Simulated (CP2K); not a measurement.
**SiHBr2Cl (SMILES Cl[SiH](Br)Br) at GFN1-xTB**

Aim: the energy change on altering one bond length of SiHBr2Cl at GFN1-xTB, from 2 runs. 

The calculation is run with CP2K 2026.2.

3 further runs of the same task are left out: 1 that didn't finish, 2 set aside as unsound or not needed.

### Step 1. The structure to begin with

SiHBr2Cl has 5 atoms, charge 0, and is taken as a singlet. As SMILES, `Cl[SiH](Br)Br`. Geometry: relaxed at GFN2-xTB.

Bond lengths: Cl1–Si2 2.004 Å, Si2–Br3 2.202 Å, Si2–Br4 2.202 Å, Si2–H5 1.443 Å. Angles: Cl1–Si2–Br3 111.1°, Cl1–Si2–Br4 111.2°, Br3–Si2–Br4 105.8°, Cl1–Si2–H5 113.7°, Br3–Si2–H5 107.3°, Br4–Si2–H5 107.3°.

### Step 2. A single-point energy at GFN1-xTB

Input file run.inp:

```
&global
   project run
   run_type ENERGY
   print_level MEDIUM
&end global
&force_eval
   method Quickstep
   &dft
      charge 0
      multiplicity 1
      &qs
         method XTB
         eps_default 1.0E-10
         &xtb
            gfn_type 1
            check_atomic_charges F
         &end xtb
      &end qs
      &poisson
         periodic NONE
         poisson_solver ANALYTIC
      &end poisson
      &scf
         scf_guess ATOMIC
         eps_scf 1.0E-06
         max_scf 40
         &ot ON
            minimizer DIIS
            preconditioner FULL_ALL
         &end ot
         &outer_scf
            eps_scf 1.0E-06
            max_scf 5
         &end outer_scf
      &end scf
      &print
         &moments
            periodic F
            reference COM
            max_moment 1
         &end moments
         &mo_cubes
            nlumo 1
            nhomo -1
            write_cube F
         &end mo_cubes
         &hirshfeld OFF
         &end hirshfeld
      &end print
   &end dft
   &subsys
      &cell
         abc [angstrom] 19.4 18.2 19.3
         periodic NONE
      &end cell
      &coord
         Cl    10.365430    10.211600    11.302420
         Si     9.930510     9.430750     9.508670
         Br    11.411960    10.040200     7.997580
         Br     7.988040    10.162010     8.773570
         H      9.877810     7.988400     9.499970
      &end coord
   &end subsys
&end force_eval
```

Command:

```
$ OMP_NUM_THREADS=1 cp2k.psmp run.inp > run.out
```

The program printed, shortened:

```text
CP2K| version string:                                       CP2K version 2026.2
[...]
 GLOBAL| Method name                                                        CP2K
[...]
 GLOBAL| Run type                                                         ENERGY
[...]
                             - Atoms:                                          5
[...]
                             - Spherical basis functions:                     38
[...]
 Number of electrons:                                                         26
[...]
     1 OT DIIS     0.15E+00    0.0     0.03734456       -14.5809326223 -1.46E+01
[...]
    10 OT DIIS     0.15E+00    0.0     0.00000081       -14.5968366149 -6.94E-11
  *** SCF run converged in    10 steps ***
[...]
 TB_DIPOLE| Moment [Debye]         -0.01649585      -0.49801302       0.01312710
 TB_DIPOLE| Derivative [a.u.]       0.00000000       0.00000000       0.00000000
[...]
 ENERGY| Total FORCE_EVAL ( QS ) energy [hartree]            -14.596836614899832
[...]
```

It took 0.6 s on 1 thread of Arm Neoverse N1, shared host; peak memory 0.15 GiB.

### Step 3. The distorted shape, same level

Input file mol.inp:

```
&GLOBAL
 PROJECT mol
 RUN_TYPE ENERGY
 PRINT_LEVEL MEDIUM
&END GLOBAL

&FORCE_EVAL
 METHOD QS
 &DFT
  CHARGE 0
  MULTIPLICITY 1
  &QS
   METHOD XTB
   EPS_DEFAULT 1.0E-10
   &XTB
    GFN_TYPE 1
    CHECK_ATOMIC_CHARGES F
   &END XTB
  &END QS
  &POISSON
   PERIODIC NONE
   POISSON_SOLVER ANALYTIC
  &END POISSON
  &SCF
   SCF_GUESS ATOMIC
   EPS_SCF 1.0E-06
   MAX_SCF 40
   &OT ON
    MINIMIZER DIIS
    PRECONDITIONER FULL_ALL
   &END OT
   &OUTER_SCF
    EPS_SCF 1.0E-06
    MAX_SCF 5
   &END OUTER_SCF
  &END SCF
  &PRINT
   &MOMENTS
    PERIODIC F
    REFERENCE COM
    MAX_MOMENT 1
   &END MOMENTS
   &MO_CUBES
    NLUMO 1
    NHOMO -1
    WRITE_CUBE F
   &END MO_CUBES
   &HIRSHFELD OFF
   &END HIRSHFELD
  &END PRINT
 &END DFT
 &SUBSYS
  &CELL
   ABC [angstrom] 19.4 18.3 19.5
   PERIODIC NONE
  &END CELL
  &COORD
   Cl    10.408920    10.300640    11.492102
   Si     9.930510     9.441710     9.518988
   Br    11.411960    10.051160     8.007898
   Br     7.988040    10.172970     8.783888
   H      9.877810     7.999360     9.510288
  &END COORD
 &END SUBSYS
&END FORCE_EVAL
```

Command:

```
$ OMP_NUM_THREADS=1 cp2k.psmp -i mol.inp -o mol.out
```

The program printed, shortened:

```text
CP2K| version string:                                       CP2K version 2026.2
[...]
 GLOBAL| Method name                                                        CP2K
[...]
 GLOBAL| Run type                                                         ENERGY
[...]
                             - Atoms:                                          5
[...]
                             - Spherical basis functions:                     38
[...]
 Number of electrons:                                                         26
[...]
     1 OT DIIS     0.15E+00    0.0     0.04473265       -14.5663468627 -1.46E+01
[...]
    10 OT DIIS     0.15E+00    0.0     0.00000040       -14.5861454262 -2.55E-10
  *** SCF run converged in    10 steps ***
[...]
 TB_DIPOLE| Moment [Debye]         -0.27782966      -0.90765031      -1.07486900
 TB_DIPOLE| Derivative [a.u.]       0.00000000       0.00000000       0.00000000
[...]
 ENERGY| Total FORCE_EVAL ( QS ) energy [hartree]            -14.586145426240464
[...]
```

Wall time 0.6 s (1 thread of Arm Neoverse N1, shared host); peak memory 0.15 GiB.

### Step 4. Outcome

Level: GFN1-xTB.

| quantity | value |
| --- | --- |
| first shape: total energy | -14.59684 Eh |
| first shape: dipole moment (from atomic charges alone) | 0.50 D |
| first shape: HOMO energy | -11.78 eV |
| first shape: dispersion energy | -7.06 kJ/mol |
| distorted shape: total energy | -14.58615 Eh |
| distorted shape: dipole moment (from atomic charges alone) | 1.43 D |
| distorted shape: HOMO energy | -12.06 eV |
| distorted shape: dispersion energy | -7.00 kJ/mol |
| energy change with the Cl1–Si2 bond stretched from 2.004 to 2.204 Å | 0.291 eV |

**Reading.** With the Cl1–Si2 bond stretched from 2.004 to 2.204 Å the energy rises by 0.29 eV (28.1 kJ/mol). The first shape isn't relaxed at this level, so the change isn't measured from a minimum. The dipole (first shape) comes from point charges on the atoms alone, without atomic dipoles, so it is partial. The dipole (distorted shape) comes from point charges on the atoms alone, without atomic dipoles, so it is partial.
